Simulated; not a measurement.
# TiO32Ga15Zn7: the cost of one run

Method: density functional theory, PAW datasets, plane waves.

## Step 1: The starting cell

55 atoms (1 Ti, 32 O, 15 Ga, 7 Zn); a = 8.340 Å, b = 8.340 Å, c = 8.340 Å, α = 90.00°, β = 90.00°, γ = 90.00°. All atoms were shaken off their sites by about 0.02 Å along each axis; atoms next to an added one may be pushed further to make room. Defect site 1: (0.875, 0.375, 0.375). Defect site 2: (0.500, 0.000, 0.000).

The runs, in order: (2) PBEsol relaxation at the single k point (¼, ¼, ¼), on 1 × NVIDIA H100 80GB HBM3 with 4 threads of AMD EPYC 7R13; (3) HSE06 single point at the single k point (¼, ¼, ¼), on 1 × NVIDIA H100 80GB HBM3 with 4 threads of AMD EPYC 7R13.

## Step 2: Relaxing the atoms with PBEsol

File in.yaml:

```yaml
crystal:
  lattice:
    - [8.340016, 0.000000, 0.000000]
    - [0.000000, 8.340016, 0.000000]
    - [0.000000, 0.000000, 8.340016]
  atoms:
    - { symbol: Ti, position: [0.875896, 0.380984, 0.372777] }
    - { symbol: O, position: [0.509229, 0.012615, 0.241679] }
    - { symbol: O, position: [0.737815, 0.238235, 0.237351] }
    - { symbol: O, position: [0.509964, 0.238136, 0.010906] }
    - { symbol: O, position: [0.739189, 0.008954, 0.008025] }
    - { symbol: O, position: [0.010761, 0.509349, 0.237565] }
    - { symbol: O, position: [0.239351, 0.736815, 0.236365] }
    - { symbol: O, position: [0.011956, 0.738896, 0.005306] }
    - { symbol: O, position: [0.241646, 0.517979, 0.011089] }
    - { symbol: O, position: [0.010131, 0.011678, 0.741912] }
    - { symbol: O, position: [0.235125, 0.240806, 0.738364] }
    - { symbol: O, position: [0.010714, 0.239976, 0.511128] }
    - { symbol: O, position: [0.233448, 0.014057, 0.513240] }
    - { symbol: O, position: [0.262896, 0.262785, 0.258059] }
    - { symbol: O, position: [0.486436, 0.486297, 0.262212] }
    - { symbol: O, position: [0.491839, 0.263755, 0.485176] }
    - { symbol: O, position: [0.259581, 0.484973, 0.490703] }
    - { symbol: O, position: [0.508838, 0.510528, 0.735210] }
    - { symbol: O, position: [0.736583, 0.738661, 0.738752] }
    - { symbol: O, position: [0.511317, 0.740684, 0.513133] }
    - { symbol: O, position: [0.737731, 0.511072, 0.509618] }
    - { symbol: O, position: [0.764530, 0.759372, 0.259979] }
    - { symbol: O, position: [0.989194, 0.989631, 0.260206] }
    - { symbol: O, position: [0.991156, 0.759725, 0.484086] }
    - { symbol: O, position: [0.760021, 0.991421, 0.486915] }
    - { symbol: O, position: [0.762778, 0.263956, 0.767399] }
    - { symbol: O, position: [0.989513, 0.488541, 0.757929] }
    - { symbol: O, position: [0.986671, 0.260208, 0.984075] }
    - { symbol: O, position: [0.761708, 0.487819, 0.986197] }
    - { symbol: O, position: [0.262569, 0.757570, 0.765593] }
    - { symbol: O, position: [0.488655, 0.985367, 0.756955] }
    - { symbol: O, position: [0.491959, 0.763839, 0.988026] }
    - { symbol: O, position: [0.256401, 0.988937, 0.988510] }
    - { symbol: Ga, position: [0.748150, 0.248044, 0.998476] }
    - { symbol: Ga, position: [0.751681, 0.997402, 0.249797] }
    - { symbol: Ga, position: [0.003537, 0.498325, 0.000513] }
    - { symbol: Ga, position: [0.245590, 0.750947, 0.999906] }
    - { symbol: Ga, position: [0.001239, 0.008310, 0.499970] }
    - { symbol: Ga, position: [0.498510, 0.498333, 0.502545] }
    - { symbol: Ga, position: [0.252061, 0.250924, 0.497177] }
    - { symbol: Ga, position: [0.249940, 0.496959, 0.242463] }
    - { symbol: Ga, position: [0.499272, 0.248481, 0.249339] }
    - { symbol: Ga, position: [0.752014, 0.750460, 0.498709] }
    - { symbol: Ga, position: [0.249467, 0.999089, 0.751243] }
    - { symbol: Ga, position: [0.749890, 0.502681, 0.752485] }
    - { symbol: Ga, position: [0.998928, 0.749155, 0.252944] }
    - { symbol: Ga, position: [0.003013, 0.246792, 0.751080] }
    - { symbol: Ga, position: [0.500136, 0.744968, 0.756910] }
    - { symbol: Zn, position: [0.376217, 0.875326, 0.372897] }
    - { symbol: Zn, position: [0.375786, 0.373462, 0.873693] }
    - { symbol: Zn, position: [0.122756, 0.128475, 0.121402] }
    - { symbol: Zn, position: [0.875073, 0.876418, 0.879721] }
    - { symbol: Zn, position: [0.623778, 0.618613, 0.122960] }
    - { symbol: Zn, position: [0.623088, 0.126389, 0.629998] }
    - { symbol: Zn, position: [0.124217, 0.626059, 0.629070] }
  symmetry: { detect: false }
kpoints:
  mp_grid: { grid: [1, 1, 1], shift: [0.25, 0.25, 0.25] }
hamiltonian:
  xc: pbesol
total_charge: -1
scf:
  occupations: { method: fermi_dirac, width: 0.01 }
relax:
  f_tol: 0.03
  max_steps: 80
  escape_saddle: false
  adjacent_minimum: "off"
output:
  forces: true
  eigenvalues: true
  populations: true
  charged_corrections: { epsilon: 10.4 }
```

Started as:

```sh
> dft run in.yaml --threads 4 --pin off --max-ram 42750MiB --runs-dir r --events-out ev --progress --plain --backend cuda --devices 0, --max-vram 37GiB
```

**Question.** How long does this run take on 1 × NVIDIA H100 80GB HBM3 with 4 threads of AMD EPYC 7R13, shared host, and how much memory does it need?

About 9.9 s, with a peak of 1.5 GiB on the host.
